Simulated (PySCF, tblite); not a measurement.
**C₅H₁₀O₂SeSi: geometry, infrared bands and NMR shifts**

Wanted: the infrared bands and NMR shifts of C₅H₁₀O₂SeSi (`CC1(C)C[Si@@H](OC=O)[Se]1`), by calculation.

Programs: tblite 0.8.0 and PySCF 2.14.0, with density-fitted response routines of our own. Each step states its level of theory. These are calculated values for one molecule in the gas phase, unless marked as measured. Atoms are numbered from 0 throughout.

**1. Starting geometry**

19 atoms, charge 0, multiplicity 1; geometry from: force field or distance geometry start.

Bonds of the start (Å): C0–C1 1.52, C1–C2 1.49, C1–C3 1.50, C3–Si4 1.87, Si4–O5 1.72, O5–C6 1.37, C6–O7 1.25, Si4–Se8 2.26, Se8–C1 1.93, C0–H9 1.10, C0–H10 1.10, C0–H11 1.13, C2–H12 1.09, C2–H13 1.11, C2–H14 1.12, C3–H15 1.11, C3–H16 1.13, Si4–H17 1.45, C6–H18 1.08.

**2. Geometry optimisation with GFN2-xTB**

What the job is given:

```
{"job": {"kind": "relax", "xc": "GFN2-xTB", "basis": "xTB"}, "charge": 0, "multiplicity": 1}
C     -1.809200    -1.382900    -0.778300
C     -1.083500    -0.081300    -0.494200
C     -2.062900     1.037300    -0.404200
C     -0.175400    -0.241700     0.688800
Si     1.348200     0.720900     0.185000
O      2.803200    -0.127400     0.541300
C      3.956800    -0.037400    -0.199900
O      4.049300     0.680300    -1.215000
Se     0.348700     0.175600    -1.764200
H     -1.824100    -1.497500    -1.872000
H     -1.260700    -2.229500    -0.335600
H     -2.864400    -1.364600    -0.381800
H     -1.631200     2.023700    -0.228000
H     -2.802200     0.879100     0.406500
H     -2.659900     1.017300    -1.356700
H      0.127900    -1.286000     0.930700
H     -0.603100     0.206200     1.638100
H      1.312600     2.121800     0.563700
H      4.820300    -0.604600     0.113900
```

The run is started by

```
$ OMP_NUM_THREADS=1 python probes_run.py task.json out
```

The driver reads the jobs from task.json and runs them one after another.

Standard output:

```text
step      E/eV     max force
  0    -785.56319    4.160
  1    -785.95385    4.761
  2    -786.15168    1.499
  3    -786.23523    0.909
  4    -786.32449    0.488
  5    -786.35463    0.455
  6    -786.38238    0.318
  7    -786.39913    0.274
  8    -786.41676    0.282
  9    -786.43021    0.324
 10    -786.44081    0.247
 11    -786.44915    0.244
 12    -786.45703    0.259
 13    -786.46359    0.220
 14    -786.46871    0.177
 15    -786.47314    0.196
 16    -786.47773    0.210
 17    -786.48282    0.198
 18    -786.48774    0.192
 19    -786.49158    0.128
 20    -786.49476    0.132
 21    -786.49834    0.167
 22    -786.50253    0.225
 23    -786.50684    0.182
 24    -786.51079    0.149
 25    -786.51435    0.176
 26    -786.51809    0.192
 27    -786.52274    0.215
 28    -786.52786    0.201
 29    -786.53236    0.174
 30    -786.53608    0.166
 31    -786.53958    0.156
 32    -786.54280    0.146
 33    -786.54561    0.139
 34    -786.54751    0.170
 35    -786.54984    0.139
 36    -786.55182    0.094
 37    -786.55385    0.109
 38    -786.55555    0.094
 39    -786.55796    0.132
 40    -786.56051    0.134
 41    -786.56284    0.125
 42    -786.56441    0.108
 43    -786.56571    0.078
 44    -786.56702    0.081
 45    -786.56828    0.103
 46    -786.56938    0.097
 47    -786.57022    0.071
 48    -786.57086    0.073
 49    -786.57149    0.071
 50    -786.57221    0.049
 51    -786.57256    0.036
 52    -786.57284    0.033
 53    -786.57298    0.025
 54    -786.57307    0.025
 55    -786.57314    0.023
 56    -786.57321    0.026
 57    -786.57328    0.028
 58    -786.57336    0.023
 59    -786.57344    0.024
 60    -786.57352    0.022
 61    -786.57363    0.027
 62    -786.57378    0.030
 63    -786.57394    0.033
 64    -786.57407    0.028
 65    -786.57418    0.022
 66    -786.57428    0.023
 67    -786.57440    0.033
 68    -786.57454    0.038
 69    -786.57468    0.030
 70    -786.57480    0.026
 71    -786.57495    0.031
 72    -786.57513    0.043
 73    -786.57538    0.044
 74    -786.57564    0.041
 75    -786.57586    0.037
 76    -786.57602    0.030
 77    -786.57613    0.027
 78    -786.57623    0.023
 79    -786.57634    0.025
 80    -786.57644    0.020
 81    -786.57651    0.018
 82    -786.57655    0.020
 83    -786.57659    0.017
 84    -786.57662    0.015
 85    -786.57669    0.014
 86    -786.57672    0.017
 87    -786.57677    0.015
 88    -786.57680    0.015
 89    -786.57684    0.013
 90    -786.57687    0.015
 91    -786.57691    0.018
 92    -786.57695    0.017
 93    -786.57701    0.016
 94    -786.57706    0.017
 95    -786.57711    0.017
 96    -786.57715    0.018
 97    -786.57718    0.014
 98    -786.57721    0.017
 99    -786.57724    0.018
100    -786.57727    0.020
101    -786.57732    0.016
102    -786.57737    0.017
103    -786.57741    0.015
104    -786.57744    0.015
105    -786.57746    0.012
106    -786.57747    0.010
```

The steps of the relaxation: (not every step is listed)

```tsv
step	energy from step 0 (eV)	largest force (eV/Å)
0	0.0000	4.1596
1	-0.3907	4.7609
2	-0.5885	1.4991
3	-0.6720	0.9087
4	-0.7613	0.4881
5	-0.7914	0.4555
6	-0.8192	0.3178
7	-0.8359	0.2741
8	-0.8536	0.2819
17	-0.9196	0.1985
26	-0.9549	0.1920
35	-0.9867	0.1390
44	-1.0038	0.0806
53	-1.0098	0.0253
62	-1.0106	0.0305
71	-1.0118	0.0314
80	-1.0133	0.0201
89	-1.0136	0.0128
98	-1.0140	0.0170
101	-1.0141	0.0160
102	-1.0142	0.0173
103	-1.0142	0.0147
104	-1.0143	0.0150
105	-1.0143	0.0120
106	-1.0143	0.0099
```

Close pairs (by a distance rule), those that changed most:

```tsv
bond	before (Å)	after (Å)	change (Å)
C1–Se8	1.931	2.064	+0.132
O5–C6	1.374	1.308	-0.067
C6–O7	1.247	1.193	-0.054
Si4–O5	1.722	1.668	-0.053
C3–H16	1.133	1.087	-0.047
C1–C3	1.500	1.538	+0.038
C0–H11	1.127	1.090	-0.038
C2–H14	1.124	1.088	-0.036
```

The final coordinates are the input of the step that follows.

**3. Harmonic vibrations with GFN2-xTB**

What the job is given:

```
{"job": {"kind": "ir", "xc": "GFN2-xTB", "basis": "xTB"}, "charge": 0, "multiplicity": 1}
C     -1.854043    -1.444719    -0.746704
C     -1.079137    -0.168748    -0.492687
C     -1.993583     1.039708    -0.453591
C     -0.170071    -0.225766     0.746660
Si     1.342311     0.619904    -0.007499
O      2.695722    -0.277769     0.373278
C      3.860394     0.100884    -0.084928
O      4.045532     1.070189    -0.755461
Se     0.331838     0.133121    -1.967885
H     -2.441490    -1.357528    -1.658500
H     -1.180385    -2.292351    -0.850608
H     -2.528027    -1.635927     0.087808
H     -1.423632     1.947730    -0.268522
H     -2.724807     0.920174     0.345759
H     -2.526365     1.148476    -1.395974
H      0.034781    -1.259227     1.023815
H     -0.631747     0.260392     1.601919
H      1.574677     2.022362     0.310364
H      4.658228    -0.591655     0.230788
```

Standard output:

```text
mode    cm-1     km/mol
  1      21.6      0.97
  2      45.0      0.41
  3      94.3      2.09
  4     128.8      6.65
  5     159.0      2.35
  6     214.9      1.01
  7     234.1      0.76
  8     251.7      0.23
  9     264.0     17.79
 10     271.6      6.84
 11     288.1      6.37
 12     378.1      6.46
 13     394.0     28.86
 14     419.3      1.35
 15     497.5      5.82
 16     548.5    206.37
 17     661.0     12.02
 18     681.9    284.66
 19     751.7      7.97
 20     771.8    129.40
 21     812.5     87.59
 22     852.6     16.37
 23     945.6      6.75
 24     960.3      0.10
 25     979.3      7.55
 26     996.0      4.38
 27    1048.4     15.69
 28    1106.7     65.80
 29    1192.2    520.24
 30    1196.8      6.59
 31    1233.3     22.54
 32    1251.4     14.02
 33    1346.5     26.00
 34    1396.1     16.32
 35    1410.3      7.93
 36    1459.6      4.10
 37    1474.8      3.63
 38    1481.0      0.45
 39    1486.3      5.54
 40    1495.1      1.33
 41    1779.0    431.71
 42    2304.2    252.13
 43    2831.7    107.48
 44    2992.2     14.84
 45    2999.9     12.85
 46    3006.4     39.00
 47    3015.4     34.02
 48    3026.4      7.26
 49    3031.1     30.88
 50    3032.6     13.14
 51    3033.7     16.02
```

Which atoms move in the most intense modes:

```tsv
cm⁻¹	km/mol	atoms
548	206.4	H17 88 %
682	284.7	H17 39 %, Si4 24 %, O5 11 %
772	129.4	O5 40 %, O7 14 %
812	87.6	C3 39 %, Si4 33 %, H16 16 %
1192	520.2	O5 48 %, C6 41 %
1779	431.7	C6 59 %, O7 40 %
2304	252.1	H17 97 %
2832	107.5	H18 93 %
```

**4. Nuclear shieldings: PBE0/pcSseg-1**

The job, as its differences from that of step 3:

```diff
@@ -1,2 +1,2 @@
-{"job": {"kind": "ir", "xc": "GFN2-xTB", "basis": "xTB"}, "charge": 0, "multiplicity": 1}
+{"job": {"kind": "nmr", "xc": "PBE0", "basis": "pcSseg-1"}, "charge": 0, "multiplicity": 1}
 C     -1.854043    -1.444719    -0.746704
```

Method: GIAO PBE0/pcSseg-1 NMR shielding, non-relativistic, gas phase.

Standard output:

```text
coarse grid: 74728 points
cycle   1  E = -3036.8263978968  dE =  3.837e-01  |g| = 1.154e+00  |ddm| = 4.138e+00
cycle   2  E = -3036.5358523091  dE =  2.905e-01  |g| = 1.617e+00  |ddm| = 1.614e+00
cycle   3  E = -3036.9890494658  dE = -4.532e-01  |g| = 3.929e-01  |ddm| = 1.167e+00
cycle   4  E = -3037.0125240823  dE = -2.347e-02  |g| = 1.509e-01  |ddm| = 2.899e-01
cycle   5  E = -3037.0162702959  dE = -3.746e-03  |g| = 3.432e-02  |ddm| = 1.052e-01
cycle   6  E = -3037.0164681347  dE = -1.978e-04  |g| = 8.016e-03  |ddm| = 2.994e-02
cycle   7  E = -3037.0164828801  dE = -1.475e-05  |g| = 2.115e-03  |ddm| = 8.482e-03
cycle   8  E = -3037.0164835201  dE = -6.400e-07  |g| = 5.748e-04  |ddm| = 2.164e-03
final grid: 157176 points
cycle   9  E = -3037.0165079359  dE =  8.914e-08  |g| = 1.017e-03  |ddm| = 2.726e-03
cycle  10  E = -3037.0165073777  dE =  5.582e-07  |g| = 1.853e-03  |ddm| = 2.830e-03
cycle  11  E = -3037.0165081827  dE = -8.051e-07  |g| = 1.459e-04  |ddm| = 1.773e-03
cycle  12  E = -3037.0165081867  dE = -3.945e-09  |g| = 2.461e-05  |ddm| = 1.115e-04
cycle  13  E = -3037.0165081868  dE = -9.959e-11  |g| = 7.512e-06  |ddm| = 2.141e-05
converged SCF energy = -3037.0165081868

GIAO shielding tensors (ppm)
atom      isotropic    diamagn.    paramagn.     s11        s22        s33       span
  0 C      146.491     246.129     -99.638    127.279    131.455    180.739     53.460
  1 C      125.506     250.061    -124.555     99.868    115.331    161.320     61.452
  2 C      144.673     247.864    -103.191    122.636    135.516    175.868     53.232
  3 C      146.997     254.969    -107.972    111.030    142.767    187.195     76.165
  4 Si     362.778     881.338    -518.560    294.732    335.708    457.895    163.163
  5 O      100.687     400.925    -300.237    -33.999    162.047    174.014    208.013
  6 C       21.090     241.301    -220.211    -77.848     60.956     80.161    158.008
  7 O     -130.420     402.633    -533.053   -387.842   -253.215    249.798    637.641
  8 Se    1424.012    3005.488   -1581.476    853.642   1230.861   2187.534   1333.892
  9 H       29.962      30.714      -0.752     26.351     27.479     36.056      9.704
 10 H       29.492      30.874      -1.381     25.287     28.683     34.506      9.218
 11 H       30.288      30.329      -0.040     26.437     27.481     36.947     10.509
 12 H       29.521      31.158      -1.637     25.612     28.884     34.067      8.455
 13 H       30.289      30.934      -0.645     26.308     27.432     37.127     10.819
 14 H       29.717      31.242      -1.525     26.131     27.663     35.357      9.226
 15 H       29.137      33.949      -4.812     25.667     28.133     33.611      7.944
 16 H       30.004      33.614      -3.611     25.733     27.678     36.600     10.867
 17 H       25.253      30.576      -5.323     20.701     24.865     30.193      9.492
 18 H       23.643      22.989       0.654     19.066     23.185     28.679      9.613
```

Run time: 1.7 min. Hardware: 1 thread of Arm Neoverse N1, shared host; peak memory 1.1 GiB.

The references, computed at this level on geometries of the same kind, shield at (ppm): 1H TMS 31.72, 13C TMS 186.9, 29Si TMS 349.2, 17O H2O 336.1, 77Se Me2Se 1758. Their shielding less the atom's gives the shift. The references are single molecules in the gas phase, so shifts against H2O, NH3, PH3, H3PO4 or CFCl3 are not on the usual liquid scales and can be off by tens of ppm. Atoms listed in one row are averaged.

```tsv
atoms	environment	σ (ppm)	δ (ppm)
C6	carbonyl carbon	21.1	165.8
C1	fully substituted sp3 carbon bonded to Se	125.5	61.4
C2	methyl carbon	144.7	42.3
C0	methyl carbon	146.5	40.4
C3	sp3 CH2 bonded to Si	147.0	39.9
H18	hydrogen on a carbonyl carbon	23.64	8.07
H17	hydrogen on a silicon bonded to C, O, Se, in a 4-membered ring	25.25	6.46
H15	hydrogen on an sp3 CH2 bonded to Si	29.14	2.58
H12, H13, H14	hydrogen on a methyl carbon	29.84	1.87
H9, H10, H11	hydrogen on a methyl carbon	29.91	1.80
H16	hydrogen on an sp3 CH2 bonded to Si	30.00	1.71
Si4	silicon bonded to C, O, Se, H, in a 4-membered ring	362.8	-13.6
O7	carbonyl oxygen	-130.4	466.5
O5	oxygen bonded to C, Si	100.7	235.4
Se8	selenium bonded to C, Si, in a 4-membered ring	1424	334
```

The run also stored atomic charges by several schemes (e):

```tsv
atoms	Mulliken	IAO	Hirshfeld	ESP fit
C0	-0.11	-0.42	-0.12	-0.48
C1	-0.64	0.01	0.03	0.37
C2	-0.10	-0.41	-0.13	-0.67
C3	-0.39	-0.56	-0.17	-0.53
Si4	0.96	0.98	0.37	0.62
O5	-0.54	-0.57	-0.18	-0.48
C6	0.45	0.41	0.18	0.66
O7	-0.40	-0.44	-0.24	-0.50
Se8	-0.30	-0.19	-0.07	-0.25
```

Mayer bond orders: C0–C1 1.01, C1–C2 0.97, C1–C3 0.92, C3–Si4 0.91, Si4–O5 0.83, O5–C6 1.11, C6–O7 1.94, Si4–Se8 0.99, Se8–C1 1.00.

Ring of atoms C1, C3, Si4, Se8: NICS(0) -4.0, NICS(1) -1.0, NICS(1)zz 6.9 ppm (means of both faces).

The two faces differ (NICS(1)zz 9.8 and 4.0 ppm).

**5. Outcome**

| quantity | value |
| --- | --- |
| strongest single infrared mode (GFN2-xTB) | 1192 cm⁻¹, 520 km/mol |
| zero-point energy (GFN2-xTB) | 89.0 kcal/mol |
| 13C shifts against TMS (PBE0/pcSseg-1) | 165.8, 61.4, 42.3, 40.4, 39.9 ppm |
| 1H shifts against TMS (PBE0/pcSseg-1, means over atoms taken as alike) | 8.07, 6.46, 2.58, 1.87, 1.80, 1.71 ppm |
| 29Si shifts against TMS (PBE0/pcSseg-1) | -13.6 ppm |
| 17O shifts against H2O (PBE0/pcSseg-1) | 466.5, 235.4 ppm |
| 77Se shifts against Me2Se (PBE0/pcSseg-1) | 334 ppm |

**Reading.** Over 106 steps the energy fell by 1.014 eV; of the close pairs, C1–Se8 changed most, 1.931 to 2.064 Å. No mode is imaginary among the 51: a minimum at this level. The strongest single mode, at 1192 cm⁻¹, moves mainly O5 and C6. Unscaled tight-binding wavenumbers are off by several per cent, some by more. Its intensities can rank the bands wrongly. At PBE0/pcSseg-1: The largest span, 1334 ppm, is at Se8, where the paramagnetic term is -1581 ppm. Spin-orbit coupling is left out, which matters for shieldings and couplings at and beside the heavy atoms.
